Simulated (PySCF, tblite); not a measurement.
# C₄H₁₁AsSi₂: geometry, infrared bands and NMR shifts

Aim: predict the infrared bands and NMR shifts of C₄H₁₁AsSi₂ (`[SiH3][As]([SiH3])[C@]12C[C@H]1C2`).

The runs use tblite 0.8.0 and PySCF 2.14.0, with density-fitted response routines of our own; the level of theory stands in each step. All values are computed, except where a source is named. Atoms count from 0, in the outputs and in this text.

### Step 1. The molecule as given

18 atoms, charge 0, multiplicity 1; geometry from: force field or distance geometry start.

Bonds of the start (Å): Si0–As1 2.33, As1–Si2 2.34, As1–C3 1.77, C3–C4 1.56, C4–C5 1.48, C5–C6 1.50, C5–C3 1.38, C6–C3 1.56, Si0–H7 1.47, Si0–H8 1.45, Si0–H9 1.49, Si2–H10 1.48, Si2–H11 1.48, Si2–H12 1.45, C4–H13 1.12, C4–H14 1.11, C5–H15 1.08, C6–H16 1.10, C6–H17 1.12.

### Step 2. Geometry optimisation with GFN2-xTB

The job: settings as JSON, then the geometry in Å.

```
{"job": {"kind": "relax", "xc": "GFN2-xTB", "basis": "xTB"}, "charge": 0, "multiplicity": 1}
Si     1.228500     2.160600     0.350900
As     0.634700    -0.018800     0.933800
Si     2.344000    -1.335400     0.028000
C     -1.036400    -0.356300     0.452600
C     -1.764100     0.757500    -0.356500
C     -2.398800    -0.425500     0.267900
C     -1.633500    -1.595800    -0.287300
H      1.149000     2.244800    -1.118300
H      2.554600     2.513100     0.824200
H      0.201800     3.061200     0.937600
H      1.700500    -2.463000    -0.676000
H      3.077200    -0.553500    -0.986100
H      3.234000    -1.829900     1.066400
H     -1.340100     0.728200    -1.388400
H     -1.695900     1.741900     0.143300
H     -3.276000    -0.467700     0.900800
H     -1.606500    -2.543900     0.270900
H     -1.381800    -1.611200    -1.375600
```

Run with:

```sh
> OMP_NUM_THREADS=1 python probes_run.py task.json out
```

This one command runs all jobs of the session in turn.

Log:

```text
step      E/eV     max force
  0    -540.33971    5.773
  1    -540.97901    3.557
  2    -541.48512    1.913
  3    -541.69983    1.397
  4    -541.80359    1.267
  5    -541.91104    0.888
  6    -541.97885    0.512
  7    -542.02037    0.644
  8    -542.04837    0.565
  9    -542.07726    0.399
 10    -542.10060    0.389
 11    -542.12641    0.400
 12    -542.15643    0.472
 13    -542.19106    0.526
 14    -542.22937    0.502
 15    -542.26445    0.408
 16    -542.28251    0.209
 17    -542.29131    0.238
 18    -542.29757    0.189
 19    -542.30199    0.220
 20    -542.30595    0.175
 21    -542.30930    0.135
 22    -542.31215    0.133
 23    -542.31440    0.124
 24    -542.31566    0.067
 25    -542.31624    0.065
 26    -542.31667    0.063
 27    -542.31718    0.059
 28    -542.31791    0.073
 29    -542.31898    0.102
 30    -542.32037    0.122
 31    -542.32187    0.102
 32    -542.32323    0.087
 33    -542.32437    0.088
 34    -542.32550    0.090
 35    -542.32672    0.111
 36    -542.32784    0.102
 37    -542.32870    0.075
 38    -542.32933    0.054
 39    -542.32984    0.058
 40    -542.33030    0.055
 41    -542.33070    0.049
 42    -542.33101    0.055
 43    -542.33128    0.050
 44    -542.33154    0.036
 45    -542.33178    0.033
 46    -542.33198    0.030
 47    -542.33211    0.027
 48    -542.33222    0.026
 49    -542.33236    0.029
 50    -542.33251    0.036
 51    -542.33264    0.027
 52    -542.33272    0.019
 53    -542.33278    0.019
 54    -542.33284    0.028
 55    -542.33294    0.035
 56    -542.33307    0.030
 57    -542.33323    0.038
 58    -542.33341    0.044
 59    -542.33364    0.047
 60    -542.33392    0.051
 61    -542.33425    0.048
 62    -542.33467    0.054
 63    -542.33533    0.068
 64    -542.33646    0.129
 65    -542.33810    0.178
 66    -542.34010    0.150
 67    -542.34184    0.085
 68    -542.34309    0.080
 69    -542.34385    0.139
 70    -542.34557    0.157
 71    -542.34768    0.131
 72    -542.34819    0.220
 73    -542.35096    0.147
 74    -542.35266    0.081
 75    -542.35383    0.105
 76    -542.35493    0.075
 77    -542.35759    0.088
 78    -542.35893    0.082
 79    -542.36059    0.073
 80    -542.36156    0.063
 81    -542.36199    0.122
 82    -542.36263    0.071
 83    -542.36305    0.043
 84    -542.36358    0.033
 85    -542.36433    0.041
 86    -542.36483    0.041
 87    -542.36530    0.042
 88    -542.36558    0.039
 89    -542.36578    0.032
 90    -542.36600    0.028
 91    -542.36624    0.041
 92    -542.36650    0.035
 93    -542.36682    0.042
 94    -542.36714    0.041
 95    -542.36750    0.044
 96    -542.36780    0.041
 97    -542.36795    0.025
 98    -542.36805    0.027
 99    -542.36816    0.031
100    -542.36832    0.039
101    -542.36852    0.037
102    -542.36875    0.032
103    -542.36904    0.039
104    -542.36943    0.050
105    -542.36991    0.059
106    -542.37040    0.058
107    -542.37077    0.082
108    -542.37093    0.059
109    -542.37136    0.052
110    -542.37172    0.037
111    -542.37213    0.031
112    -542.37228    0.023
113    -542.37236    0.026
114    -542.37241    0.028
115    -542.37249    0.028
116    -542.37259    0.025
117    -542.37272    0.026
118    -542.37290    0.031
119    -542.37311    0.028
120    -542.37330    0.026
121    -542.37340    0.016
122    -542.37347    0.018
123    -542.37353    0.019
124    -542.37361    0.021
125    -542.37374    0.025
126    -542.37394    0.030
127    -542.37422    0.037
128    -542.37451    0.035
129    -542.37474    0.035
130    -542.37496    0.042
131    -542.37523    0.048
132    -542.37566    0.060
133    -542.37634    0.093
134    -542.37751    0.121
135    -542.37839    0.098
136    -542.37920    0.066
137    -542.37952    0.034
138    -542.37971    0.030
139    -542.37989    0.022
140    -542.38004    0.025
141    -542.38019    0.033
142    -542.38035    0.034
143    -542.38054    0.030
144    -542.38075    0.037
145    -542.38095    0.033
146    -542.38115    0.030
147    -542.38134    0.035
148    -542.38151    0.035
149    -542.38170    0.038
150    -542.38194    0.044
151    -542.38226    0.049
152    -542.38263    0.037
153    -542.38294    0.052
154    -542.38313    0.056
155    -542.38347    0.042
156    -542.38372    0.028
157    -542.38392    0.036
158    -542.38413    0.036
159    -542.38438    0.035
160    -542.38471    0.043
161    -542.38474    0.059
162    -542.38522    0.046
163    -542.38542    0.036
164    -542.38573    0.024
165    -542.38585    0.027
166    -542.38597    0.028
167    -542.38608    0.025
168    -542.38619    0.024
169    -542.38628    0.022
170    -542.38635    0.024
171    -542.38643    0.021
172    -542.38651    0.021
173    -542.38661    0.024
174    -542.38673    0.033
175    -542.38690    0.032
176    -542.38712    0.030
177    -542.38737    0.038
178    -542.38764    0.039
179    -542.38792    0.051
180    -542.38823    0.052
181    -542.38855    0.033
182    -542.38877    0.029
183    -542.38888    0.049
184    -542.38905    0.033
185    -542.38923    0.025
186    -542.38946    0.030
187    -542.38968    0.035
188    -542.38980    0.025
189    -542.38988    0.015
190    -542.38996    0.016
191    -542.39004    0.019
192    -542.39009    0.015
193    -542.39011    0.012
194    -542.39013    0.011
195    -542.39014    0.007
```

The steps of the relaxation: (not every step is listed)

```csv
step,energy from step 0 (eV),largest force (eV/Å)
0,0.0000,5.7735
1,-0.6393,3.5565
2,-1.1454,1.9130
3,-1.3601,1.3969
4,-1.4639,1.2670
5,-1.5713,0.8876
6,-1.6391,0.5119
7,-1.6807,0.6436
8,-1.7087,0.5655
26,-1.9770,0.0628
44,-1.9918,0.0364
62,-1.9950,0.0545
80,-2.0219,0.0629
98,-2.0283,0.0267
116,-2.0329,0.0249
134,-2.0378,0.1210
152,-2.0429,0.0372
170,-2.0466,0.0242
188,-2.0501,0.0250
190,-2.0503,0.0164
191,-2.0503,0.0188
192,-2.0504,0.0152
193,-2.0504,0.0117
194,-2.0504,0.0106
195,-2.0504,0.0070
```

Close pairs (by a distance rule), those that changed most:

```csv
bond,before (Å),after (Å),change (Å)
As1–C3,1.771,1.933,+0.162
C3–C5,1.377,1.488,+0.111
C3–C6,1.562,1.507,-0.055
C3–C4,1.557,1.506,-0.051
C6–H17,1.117,1.086,-0.031
C4–H13,1.116,1.086,-0.030
C4–H14,1.106,1.086,-0.020
Si0–H8,1.451,1.468,+0.016
```

The final coordinates are the input of the step that follows.

### Step 3. Infrared spectrum with GFN2-xTB

The job: settings as JSON, then the geometry in Å.

```
{"job": {"kind": "ir", "xc": "GFN2-xTB", "basis": "xTB"}, "charge": 0, "multiplicity": 1}
Si     1.119228     1.912727     1.027550
As     0.773488    -0.375538     1.229719
Si     2.302244    -1.090727    -0.372333
C     -0.774212    -0.511930     0.079304
C     -1.334811     0.310789    -1.050522
C     -2.172526    -0.008026     0.142558
C     -1.930595    -1.477637     0.125203
H      1.420889     2.411959    -0.323342
H      2.236983     2.307169     1.893500
H     -0.074833     2.637832     1.488386
H      2.097370    -2.518153    -0.654047
H      2.203248    -0.384137    -1.658529
H      3.677904    -0.922846     0.115263
H     -1.571272    -0.168158    -1.996590
H     -0.979304     1.331138    -1.156225
H     -2.724892     0.618385     0.812184
H     -2.084033    -2.025119     1.051372
H     -2.193635    -2.041411    -0.765107
```

Log:

```text
mode    cm-1     km/mol
  1      32.8      0.06
  2      75.4      0.23
  3      82.4      0.09
  4      92.8      0.43
  5     111.7      0.63
  6     124.0      0.30
  7     224.4      1.92
  8     237.1      3.76
  9     347.6      9.52
 10     356.0      7.69
 11     363.5      2.28
 12     438.8     44.34
 13     452.7      8.44
 14     466.1     37.99
 15     480.3     16.75
 16     492.7      0.38
 17     764.3    858.72
 18     785.7     32.73
 19     786.8    141.13
 20     795.7    154.76
 21     804.8    473.29
 22     812.8     91.70
 23     822.9    190.17
 24     869.6     26.99
 25     875.7      2.12
 26     902.8      7.15
 27     936.1      0.62
 28    1008.2      0.64
 29    1056.9      0.67
 30    1068.4      0.40
 31    1088.2      1.50
 32    1093.9      0.62
 33    1139.1      3.01
 34    1275.5      2.58
 35    1389.4      0.63
 36    1464.9      0.48
 37    1517.5      0.64
 38    2169.6    104.18
 39    2183.0    262.60
 40    2187.2    453.99
 41    2196.8    167.57
 42    2200.4    230.22
 43    2211.4    595.32
 44    2990.0     16.49
 45    2994.2     77.93
 46    3011.6     49.10
 47    3025.6     45.08
 48    3148.9     24.42
```

The strongest bands and the atoms that carry them (share of the mass-weighted mode):

```csv
cm⁻¹,km/mol,atoms
764,858.7,"H12 20 %, H11 19 %, H10 14 %, H7 14 %"
805,473.3,"H8 21 %, H9 19 %, H7 19 %, H12 19 %"
823,190.2,"H7 40 %, H9 24 %, H11 11 %, H8 10 %"
2183,262.6,"H9 81 %, H7 13 %"
2187,454.0,"H11 67 %, H7 22 %"
2197,167.6,H12 80 %
2200,230.2,H10 81 %
2211,595.3,"H8 84 %, H12 10 %"
```

### Step 4. Nuclear shieldings: PBE0/pcSseg-1

The job, as its differences from that of step 3:

```diff
@@ -1,2 +1,2 @@
-{"job": {"kind": "ir", "xc": "GFN2-xTB", "basis": "xTB"}, "charge": 0, "multiplicity": 1}
+{"job": {"kind": "nmr", "xc": "PBE0", "basis": "pcSseg-1"}, "charge": 0, "multiplicity": 1}
 Si     1.119228     1.912727     1.027550
```

With the program's defaults for keys left out, this is: GIAO PBE0/pcSseg-1 NMR shielding, non-relativistic, gas phase.

Log:

```text
coarse grid: 68072 points
cycle   1  E = -2972.8084205277  dE =  2.196e-04  |g| = 7.209e-01  |ddm| = 4.062e+00
cycle   2  E = -2972.8019296608  dE =  6.491e-03  |g| = 5.786e-01  |ddm| = 7.422e-01
cycle   3  E = -2972.8401953466  dE = -3.827e-02  |g| = 1.397e-01  |ddm| = 5.936e-01
cycle   4  E = -2972.8445477062  dE = -4.352e-03  |g| = 3.899e-02  |ddm| = 1.953e-01
cycle   5  E = -2972.8449011052  dE = -3.534e-04  |g| = 1.027e-02  |ddm| = 4.413e-02
cycle   6  E = -2972.8449265044  dE = -2.540e-05  |g| = 2.347e-03  |ddm| = 1.402e-02
cycle   7  E = -2972.8449278854  dE = -1.381e-06  |g| = 8.095e-04  |ddm| = 3.513e-03
final grid: 140856 points
cycle   8  E = -2972.8449623744  dE =  9.312e-08  |g| = 1.143e-03  |ddm| = 2.999e-03
cycle   9  E = -2972.8449619951  dE =  3.793e-07  |g| = 1.683e-03  |ddm| = 2.637e-03
cycle  10  E = -2972.8449626936  dE = -6.985e-07  |g| = 1.231e-04  |ddm| = 1.630e-03
cycle  11  E = -2972.8449626975  dE = -3.890e-09  |g| = 1.452e-05  |ddm| = 1.415e-04
cycle  12  E = -2972.8449626975  dE = -4.366e-11  |g| = 4.233e-06  |ddm| = 2.098e-05
converged SCF energy = -2972.8449626975

GIAO shielding tensors (ppm)
atom      isotropic    diamagn.    paramagn.     s11        s22        s33       span
  0 Si     431.496     880.390    -448.894    385.512    428.359    480.618     95.106
  1 As    1854.405    2877.496   -1023.091   1647.789   1700.712   2214.712    566.922
  2 Si     426.586     879.860    -453.274    374.840    427.429    477.490    102.650
  3 C      181.156     250.087     -68.930    146.665    193.974    202.830     56.165
  4 C      152.062     252.218    -100.156    131.463    146.384    178.340     46.877
  5 C      178.855     259.263     -80.408    152.962    190.193    193.411     40.449
  6 C      148.901     255.160    -106.258    124.706    146.775    175.223     50.518
  7 H       27.732      29.588      -1.856     23.958     25.519     33.720      9.762
  8 H       27.746      28.992      -1.246     23.619     24.721     34.899     11.280
  9 H       27.810      29.734      -1.924     23.443     25.960     34.027     10.583
 10 H       27.358      28.915      -1.557     23.170     24.972     33.932     10.762
 11 H       27.492      29.303      -1.811     23.298     25.923     33.255      9.957
 12 H       27.552      28.769      -1.216     23.542     24.478     34.637     11.095
 13 H       31.308      31.106       0.203     25.866     27.434     40.625     14.759
 14 H       30.550      33.004      -2.454     23.699     28.897     39.054     15.356
 15 H       29.720      34.046      -4.327     24.889     26.346     37.925     13.036
 16 H       30.475      32.028      -1.553     24.363     26.808     40.253     15.890
 17 H       31.185      31.376      -0.191     25.634     27.587     40.335     14.701
```

Wall time 80 s (1 thread of Arm Neoverse N1, shared host); peak memory 1.1 GiB.

The references, computed at this level on geometries of the same kind, shield at (ppm): 1H TMS 31.72, 13C TMS 186.9, 29Si TMS 349.2, 75As AsH3 1989. Their shielding less the atom's gives the shift. The references are single molecules in the gas phase. Shifts against hydride references such as AlH4− lie on their own scale. Atoms listed in one row are averaged.

```csv
atoms,environment,σ (ppm),δ (ppm)
"C4, C6",three-membered-ring carbon,150.5,36.4
C5,three-membered-ring carbon,178.9,8.1
C3,three-membered-ring carbon,181.2,5.8
"H7, H8, H9, H10, H11, H12",hydrogen on a silicon bonded to As,27.62,4.10
H15,hydrogen on a three-membered-ring carbon,29.72,2.00
"H14, H16",hydrogen on a three-membered-ring carbon,30.51,1.20
"H13, H17",hydrogen on a three-membered-ring carbon,31.25,0.47
"Si0, Si2","silicon bonded to As, 3 H",429.0,-79.9
As1,"arsenic bonded to C, 2 Si",1854,134
```

Charges from the same density, by scheme (e):

```csv
atoms,Mulliken,IAO,Hirshfeld,ESP fit
"Si0, Si2",0.41,0.37,0.23,0.38
As1,-0.31,0.04,0.05,-0.30
C3,-0.45,-0.20,-0.07,0.27
"C4, C6",-0.09,-0.26,-0.08,-0.44
C5,-0.15,-0.14,-0.05,-0.05
```

Mayer bond orders: Si0–As1 0.91, As1–Si2 0.90, As1–C3 0.88, C3–C4 0.97, C4–C5 0.97, C5–C6 0.97, C5–C3 0.79, C6–C3 0.97.

Ring of atoms C3, C4, C5: NICS(0) -47.9, NICS(1) -11.6, NICS(1)zz -22.0 ppm (means of both faces; NICS(1) differs between them: -14.8 and -8.4).

In rings of three or four atoms NICS is ruled by the nearby σ bonds, so it says little on aromaticity.

Ring of atoms C3, C5, C6: NICS(0) -47.9, NICS(1) -11.5, NICS(1)zz -20.9 ppm (means of both faces; NICS(1) differs between them: -14.9 and -8.2).

In rings of three or four atoms NICS is ruled by the nearby σ bonds, so it says little on aromaticity.

### Step 5. Summary of results

| quantity | value |
| --- | --- |
| strongest single infrared mode (GFN2-xTB) | 764 cm⁻¹, 859 km/mol |
| zero-point energy (GFN2-xTB) | 77.1 kcal/mol |
| 13C shifts against TMS (PBE0/pcSseg-1, means over atoms taken as alike) | 36.4, 8.1, 5.8 ppm |
| 1H shifts against TMS (PBE0/pcSseg-1, means over atoms taken as alike) | 4.10, 2.00, 1.20, 0.47 ppm |
| 29Si shifts against TMS (PBE0/pcSseg-1, means over atoms taken as alike) | -79.9 ppm |
| 75As shifts against AsH3 (PBE0/pcSseg-1) | 134 ppm |

**Reading.** Relaxing lowered the energy by 2.050 eV in 195 steps; the close pair that moved most is As1–C3, from 1.771 to 1.933 Å. All 48 modes are real, so the xTB geometry is a minimum. The strongest single mode, at 764 cm⁻¹, is spread over several atoms, H12, H11, H10, H7 among them. GFN2-xTB is a fitted tight-binding method: band positions and strengths are rough. Its intensities can rank the bands wrongly. At PBE0/pcSseg-1: The widest tensor belongs to As1: span 567 ppm, with a paramagnetic part of -1023 ppm. Spin-orbit coupling is left out, which matters for shieldings and couplings at and beside the heavy atoms.
